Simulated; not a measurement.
# Sc2PN: the cost of one run

Method: reference: DFT, HSE06, plane waves, PAW.

5 further runs of the same task are left out: 1 for a known fault of the program, 4 that didn't finish.

## 1. The system as given

Symmetry: P4/mmm, No. 123, tetragonal system. Conventional cell: a = 3.495 Å, b = 3.495 Å, c = 4.988 Å, α = 90.00°, β = 90.00°, γ = 90.00°. N (site symmetry 4/mmm) has 6 Sc at 2.47 to 2.49 Å as nearest neighbours. Sc (site symmetry 4/mmm) is surrounded by 4 P at 2.47 Å and 2 N at 2.49 Å. P (site symmetry 4/mmm) is surrounded by 6 Sc at 2.47 to 2.49 Å. Around Sc (site symmetry 4/mmm) lie 4 N at 2.47 Å and 2 P at 2.49 Å.

Coordinates:

```xyz
4
Lattice="3.4952 0.0000 0.0000 0.0000 3.4952 0.0000 0.0000 0.0000 4.9885" Properties=species:S:1:pos:R:3 pbc="T T T"
N     0.0000    0.0000    0.0000
Sc    0.0000    0.0000    2.4942
P     1.7476    1.7476    2.4942
Sc    1.7476    1.7476    0.0000
```

## 2. The reference run

File input.yaml:

```yaml
crystal:
  lattice:
    - [3.4951560861, 0.0, 0.0]
    - [0.0, 3.4951560861, 0.0]
    - [0.0, 0.0, 4.9884601351]
  atoms:
    - { symbol: "N", position: [0.0, 0.0, 0.0] }
    - { symbol: Sc, position: [0.0, 0.0, 0.5] }
    - { symbol: P, position: [0.5, 0.5, 0.5] }
    - { symbol: Sc, position: [0.5, 0.5, 0.0] }
kpoints:
  mp_grid: { grid: [4, 4, 2] }
hamiltonian:
  xc: hse06
scf:
  occupations: { method: fermi_dirac, width: 0.02 }
  n_extra_bands: 5
output:
  forces: true
  stress: true
  eigenvalues: true
```

Started as:

```
$ dft run input.yaml --threads 4 --pin off --max-ram 3686MiB --backend cpu --events-out ev --progress --plain --runs-dir out
```

**Question.** How long does this run take on 4 threads of an x86-64 CPU, shared host, and how much memory does it need?

About 15 s, with a peak of 0.83 GiB.
